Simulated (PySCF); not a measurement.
# C₆H₅F: core binding energies at several levels of theory, part 2 of 4

PySCF 2.14.0. Atoms count from 0.

### Step 5. Core-electron binding energies: PBE0, X2C

The job: settings as JSON, then the geometry in Å.

```
{"job": {"kind": "xps", "xc": "PBE0"}, "charge": 0, "multiplicity": 1}
F     -1.803621     0.349042    -1.620347
C     -0.914376     0.265801    -0.598257
C      0.055428     1.423146    -0.423451
C      1.136265     0.628471    -0.438818
C      0.338679    -0.654603    -0.644525
C     -0.249437    -1.313714     0.598069
C     -1.340194    -0.533115     0.623097
H     -0.100880     2.493527    -0.268213
H      2.200213     0.810021    -0.266023
H      0.525693    -1.264082    -1.540058
H      0.137332    -2.080932     1.273510
H     -2.193179    -0.437442     1.299300
```

Method: delta-SCF UKS PBE0, pcX-2 on the ionised atom, pcseg-1 elsewhere, spin-free X2C.

What it wrote:

```text
ground state, core basis on atom 0 (F), 154 functions
  cycle   1  E = -331.10947651  |g| = 5.07e-01
  cycle   2  E = -331.08836945  |g| = 6.72e-01
  cycle   3  E = -331.15584584  |g| = 7.25e-02
  cycle   4  E = -331.15671092  |g| = 2.84e-02
  cycle   5  E = -331.15689266  |g| = 5.52e-03
  cycle   6  E = -331.15689772  |g| = 2.83e-03
  cycle   7  E = -331.15689886  |g| = 8.12e-04
  cycle   8  E = -331.15689877  |g| = 1.72e-04
  E(ground) = -331.15735282 Eh
hole in F 1s of atom 0
  cycle   1  E = -304.83833508  |g| = 2.60e+00
  cycle   2  E = -304.74716132  |g| = 2.12e+00
  cycle   3  E = -305.64663020  |g| = 4.76e-01
  cycle   4  E = -305.67040292  |g| = 3.88e-01
  cycle   5  E = -305.74466371  |g| = 7.47e-02
  cycle   6  E = -305.74734615  |g| = 1.99e-02
  cycle   7  E = -305.74752847  |g| = 3.52e-03
  cycle   8  E = -305.74753534  |g| = 8.35e-04
  cycle   9  E = -305.74753505  |g| = 1.47e-04
  E(ion) = -305.74801349 Eh   <S^2> = 0.7556   hole on atom = 1.000   binding energy = 691.423 eV
ground state, core basis on atom 1 (C), 154 functions
  cycle   1  E = -331.11296945  |g| = 9.92e-02
  cycle   2  E = -331.11159137  |g| = 1.22e-01
  cycle   3  E = -331.11398645  |g| = 1.60e-02
  cycle   4  E = -331.11401488  |g| = 8.57e-03
  cycle   5  E = -331.11403401  |g| = 8.50e-04
  cycle   6  E = -331.11403381  |g| = 1.64e-04
  E(ground) = -331.11433038 Eh
hole in C 1s of atom 1
  cycle   1  E = -319.79987714  |g| = 1.53e+00
  cycle   2  E = -318.83615821  |g| = 2.09e+00
  cycle   3  E = -320.29929461  |g| = 3.82e-01
  cycle   4  E = -320.32930896  |g| = 2.55e-01
  cycle   5  E = -320.36053233  |g| = 6.38e-02
  cycle   6  E = -320.36234040  |g| = 1.82e-02
  cycle   7  E = -320.36247016  |g| = 4.51e-03
  cycle   8  E = -320.36248432  |g| = 2.47e-03
  cycle   9  E = -320.36249156  |g| = 8.31e-04
  cycle  10  E = -320.36249336  |g| = 3.21e-04
  E(ion) = -320.36281272 Eh   <S^2> = 0.7679   hole on atom = 1.000   binding energy = 292.564 eV
ground state, core basis on atom 2 (C), 154 functions
  cycle   1  E = -331.10812733  |g| = 6.36e-02
  cycle   2  E = -331.10801551  |g| = 3.62e-02
  cycle   3  E = -331.10816407  |g| = 2.48e-02
  cycle   4  E = -331.10829017  |g| = 3.66e-03
  cycle   5  E = -331.10829213  |g| = 4.41e-04
  E(ground) = -331.10857405 Eh
hole in C 1s of atom 2
  cycle   1  E = -319.87184985  |g| = 1.52e+00
  cycle   2  E = -319.13711064  |g| = 1.87e+00
  cycle   3  E = -320.36997174  |g| = 4.01e-01
  cycle   4  E = -320.41663096  |g| = 2.35e-01
  cycle   5  E = -320.44145665  |g| = 6.91e-02
  cycle   6  E = -320.44375002  |g| = 1.92e-02
  cycle   7  E = -320.44396530  |g| = 5.66e-03
  cycle   8  E = -320.44401592  |g| = 3.84e-03
  cycle   9  E = -320.44404955  |g| = 2.04e-03
  cycle  10  E = -320.44406554  |g| = 1.13e-03
  cycle  11  E = -320.44406730  |g| = 5.12e-04
  cycle  12  E = -320.44406691  |g| = 1.38e-04
  E(ion) = -320.44425869 Eh   <S^2> = 0.7865   hole on atom = 1.000   binding energy = 290.191 eV
ground state, core basis on atom 3 (C), 154 functions
  cycle   1  E = -331.10769531  |g| = 6.15e-02
  cycle   2  E = -331.10742810  |g| = 3.96e-02
  cycle   3  E = -331.10748804  |g| = 3.61e-02
  cycle   4  E = -331.10781347  |g| = 4.71e-03
  cycle   5  E = -331.10781793  |g| = 2.56e-04
  E(ground) = -331.10801085 Eh
hole in C 1s of atom 3
  cycle   1  E = -319.86508309  |g| = 1.52e+00
  cycle   2  E = -319.09706813  |g| = 1.89e+00
  cycle   3  E = -320.36321031  |g| = 3.97e-01
  cycle   4  E = -320.41251293  |g| = 2.22e-01
  cycle   5  E = -320.43540680  |g| = 7.26e-02
  cycle   6  E = -320.43801876  |g| = 1.87e-02
  cycle   7  E = -320.43824719  |g| = 5.62e-03
  cycle   8  E = -320.43831905  |g| = 4.17e-03
  cycle   9  E = -320.43836228  |g| = 2.29e-03
  cycle  10  E = -320.43838688  |g| = 1.28e-03
  cycle  11  E = -320.43838824  |g| = 4.79e-04
  E(ion) = -320.43853155 Eh   <S^2> = 0.7933   hole on atom = 1.000   binding energy = 290.331 eV
ground state, core basis on atom 4 (C), 154 functions
  cycle   1  E = -331.10909818  |g| = 6.06e-02
  cycle   2  E = -331.10906041  |g| = 2.43e-02
  cycle   3  E = -331.10908604  |g| = 2.19e-02
  cycle   4  E = -331.10919619  |g| = 2.75e-03
  cycle   5  E = -331.10919811  |g| = 3.27e-04
  E(ground) = -331.10932682 Eh
hole in C 1s of atom 4
  cycle   1  E = -319.86409117  |g| = 1.53e+00
  cycle   2  E = -319.14248147  |g| = 1.89e+00
  cycle   3  E = -320.36545723  |g| = 3.82e-01
  cycle   4  E = -320.39438460  |g| = 2.70e-01
  cycle   5  E = -320.42869660  |g| = 5.26e-02
  cycle   6  E = -320.42985694  |g| = 2.14e-02
  cycle   7  E = -320.43002707  |g| = 4.08e-03
  cycle   8  E = -320.43003996  |g| = 2.07e-03
  cycle   9  E = -320.43004544  |g| = 8.01e-04
  cycle  10  E = -320.43004792  |g| = 3.19e-04
  E(ion) = -320.43022546 Eh   <S^2> = 0.7664   hole on atom = 1.000   binding energy = 290.593 eV
```

Wall time 38 s (1 thread of Arm Neoverse V1, shared host); peak memory 0.66 GiB.

Binding energies by hole, beside the orbital energy of the ground state; the difference holds orbital relaxation and, for a density functional, its self-interaction error:

```
     hole  stands for                                       environment  ΔSCF (eV)  −ε (eV)   ⟨S²⟩
F1s on F0          F0                         fluorine on an sp3 carbon     691.42    674.4  0.756
C1s on C1          C1  allylic fully substituted sp3 carbon bonded to F     292.56    280.9  0.768
C1s on C2      C2, C6                                         alkene CH     290.19    278.8  0.787
C1s on C3      C3, C5                                         alkene CH     290.33    278.9  0.793
C1s on C4          C4                                    allylic sp3 CH     290.59    279.0  0.766
```

Each hole run stands for the others of its class of like atoms.

### Step 6. Core holes by ΔSCF: PBE, X2C

The job, as its differences from that of step 5:

```diff
@@ -1,2 +1,2 @@
-{"job": {"kind": "xps", "xc": "PBE0"}, "charge": 0, "multiplicity": 1}
+{"job": {"kind": "xps", "xc": "PBE"}, "charge": 0, "multiplicity": 1}
 F     -1.803621     0.349042    -1.620347
```

Method: delta-SCF UKS PBE, pcX-2 on the ionised atom, pcseg-1 elsewhere, spin-free X2C.

What it wrote:

```text
ground state, core basis on atom 0 (F), 154 functions
  cycle   1  E = -331.07352383  |g| = 5.84e-01
  cycle   2  E = -330.98557312  |g| = 9.43e-01
  cycle   3  E = -331.14040103  |g| = 1.22e-01
  cycle   4  E = -331.14299034  |g| = 4.00e-02
  cycle   5  E = -331.14331031  |g| = 8.35e-03
  cycle   6  E = -331.14332294  |g| = 3.64e-03
  cycle   7  E = -331.14332669  |g| = 4.70e-04
  E(ground) = -331.14388562 Eh
hole in F 1s of atom 0
  cycle   1  E = -304.83013525  |g| = 2.62e+00
  cycle   2  E = -303.97179668  |g| = 2.62e+00
  cycle   3  E = -305.32572154  |g| = 9.04e-01
  cycle   4  E = -305.44722581  |g| = 7.41e-01
  cycle   5  E = -305.70489231  |g| = 2.65e-01
  cycle   6  E = -305.74079456  |g| = 6.33e-02
  cycle   7  E = -305.74257381  |g| = 1.54e-02
  cycle   8  E = -305.74269023  |g| = 2.87e-03
  cycle   9  E = -305.74269296  |g| = 1.16e-03
  cycle  10  E = -305.74269376  |g| = 3.33e-04
  E(ion) = -305.74329350 Eh   <S^2> = 0.7545   hole on atom = 1.000   binding energy = 691.185 eV
ground state, core basis on atom 1 (C), 154 functions
  cycle   1  E = -331.09847958  |g| = 1.10e-01
  cycle   2  E = -331.09480790  |g| = 1.68e-01
  cycle   3  E = -331.09939612  |g| = 3.26e-02
  cycle   4  E = -331.09933741  |g| = 3.19e-02
  cycle   5  E = -331.09961053  |g| = 2.48e-03
  cycle   6  E = -331.09961336  |g| = 4.22e-04
  E(ground) = -331.09997684 Eh
hole in C 1s of atom 1
  cycle   1  E = -319.80239412  |g| = 1.54e+00
  cycle   2  E = -317.54968397  |g| = 2.74e+00
  cycle   3  E = -320.20911551  |g| = 5.65e-01
  cycle   4  E = -320.15191898  |g| = 6.33e-01
  cycle   5  E = -320.35534142  |g| = 1.46e-01
  cycle   6  E = -320.36406594  |g| = 6.86e-02
  cycle   7  E = -320.36599863  |g| = 1.61e-02
  cycle   8  E = -320.36609325  |g| = 4.66e-03
  cycle   9  E = -320.36610303  |g| = 8.55e-04
  cycle  10  E = -320.36610330  |g| = 7.24e-04
  cycle  11  E = -320.36610397  |g| = 2.86e-04
  E(ion) = -320.36649638 Eh   <S^2> = 0.7637   hole on atom = 1.000   binding energy = 292.073 eV
ground state, core basis on atom 2 (C), 154 functions
  cycle   1  E = -331.09440575  |g| = 7.97e-02
  cycle   2  E = -331.09371564  |g| = 6.78e-02
  cycle   3  E = -331.09412967  |g| = 4.93e-02
  cycle   4  E = -331.09459378  |g| = 1.51e-02
  cycle   5  E = -331.09465127  |g| = 2.58e-03
  cycle   6  E = -331.09465241  |g| = 9.08e-04
  cycle   7  E = -331.09465242  |g| = 3.05e-04
  E(ground) = -331.09499185 Eh
hole in C 1s of atom 2
  cycle   1  E = -319.87327160  |g| = 1.53e+00
  cycle   2  E = -317.80768645  |g| = 2.51e+00
  cycle   3  E = -320.23617216  |g| = 6.29e-01
  cycle   4  E = -320.32477654  |g| = 5.01e-01
  cycle   5  E = -320.42628384  |g| = 1.95e-01
  cycle   6  E = -320.44279096  |g| = 7.07e-02
  cycle   7  E = -320.44490178  |g| = 3.29e-02
  cycle   8  E = -320.44545421  |g| = 7.38e-03
  cycle   9  E = -320.44548395  |g| = 2.37e-03
  cycle  10  E = -320.44548675  |g| = 9.59e-04
  cycle  11  E = -320.44548685  |g| = 4.29e-04
  E(ion) = -320.44570401 Eh   <S^2> = 0.7736   hole on atom = 1.000   binding energy = 289.782 eV
ground state, core basis on atom 3 (C), 154 functions
  cycle   1  E = -331.09412648  |g| = 7.66e-02
  cycle   2  E = -331.09287736  |g| = 7.38e-02
  cycle   3  E = -331.09279865  |g| = 7.50e-02
  cycle   4  E = -331.09425564  |g| = 1.46e-02
  cycle   5  E = -331.09431077  |g| = 1.48e-03
  cycle   6  E = -331.09431206  |g| = 4.68e-04
  E(ground) = -331.09454292 Eh
hole in C 1s of atom 3
  cycle   1  E = -319.86667311  |g| = 1.53e+00
  cycle   2  E = -317.97734950  |g| = 2.46e+00
  cycle   3  E = -320.27830208  |g| = 5.48e-01
  cycle   4  E = -320.34147626  |g| = 4.24e-01
  cycle   5  E = -320.42752787  |g| = 1.57e-01
  cycle   6  E = -320.43826065  |g| = 5.35e-02
  cycle   7  E = -320.43950422  |g| = 2.33e-02
  cycle   8  E = -320.43975461  |g| = 8.41e-03
  cycle   9  E = -320.43979393  |g| = 2.34e-03
  cycle  10  E = -320.43979754  |g| = 1.07e-03
  cycle  11  E = -320.43979910  |g| = 5.06e-04
  cycle  12  E = -320.43979912  |g| = 3.03e-04
  E(ion) = -320.43996677 Eh   <S^2> = 0.7769   hole on atom = 1.000   binding energy = 289.926 eV
ground state, core basis on atom 4 (C), 154 functions
  cycle   1  E = -331.09491104  |g| = 7.46e-02
  cycle   2  E = -331.09468297  |g| = 3.81e-02
  cycle   3  E = -331.09452071  |g| = 4.58e-02
  cycle   4  E = -331.09499732  |g| = 1.05e-02
  cycle   5  E = -331.09502357  |g| = 1.81e-03
  cycle   6  E = -331.09502373  |g| = 7.44e-04
  cycle   7  E = -331.09502636  |g| = 1.93e-04
  E(ground) = -331.09520530 Eh
hole in C 1s of atom 4
  cycle   1  E = -319.86442819  |g| = 1.54e+00
  cycle   2  E = -318.23751755  |g| = 2.43e+00
  cycle   3  E = -320.26385916  |g| = 6.02e-01
  cycle   4  E = -320.24320114  |g| = 6.04e-01
  cycle   5  E = -320.42190297  |g| = 1.43e-01
  cycle   6  E = -320.42959509  |g| = 7.12e-02
  cycle   7  E = -320.43150835  |g| = 1.09e-02
  cycle   8  E = -320.43156048  |g| = 3.45e-03
  cycle   9  E = -320.43156607  |g| = 4.65e-04
  E(ion) = -320.43182435 Eh   <S^2> = 0.7627   hole on atom = 1.000   binding energy = 290.165 eV
```

Wall time 21 s (1 thread of Arm Neoverse V1, shared host); peak memory 0.52 GiB.

Binding energies by hole, beside the orbital energy of the ground state; the difference holds orbital relaxation and, for a density functional, its self-interaction error:

```
     hole  stands for                                       environment  ΔSCF (eV)  −ε (eV)   ⟨S²⟩
F1s on F0          F0                         fluorine on an sp3 carbon     691.19    660.4  0.755
C1s on C1          C1  allylic fully substituted sp3 carbon bonded to F     292.07    271.5  0.764
C1s on C2      C2, C6                                         alkene CH     289.78    269.5  0.774
C1s on C3      C3, C5                                         alkene CH     289.93    269.6  0.777
C1s on C4          C4                                    allylic sp3 CH     290.17    269.7  0.763
```

Each hole run stands for the others of its class of like atoms.

[end of part 2 of 4]
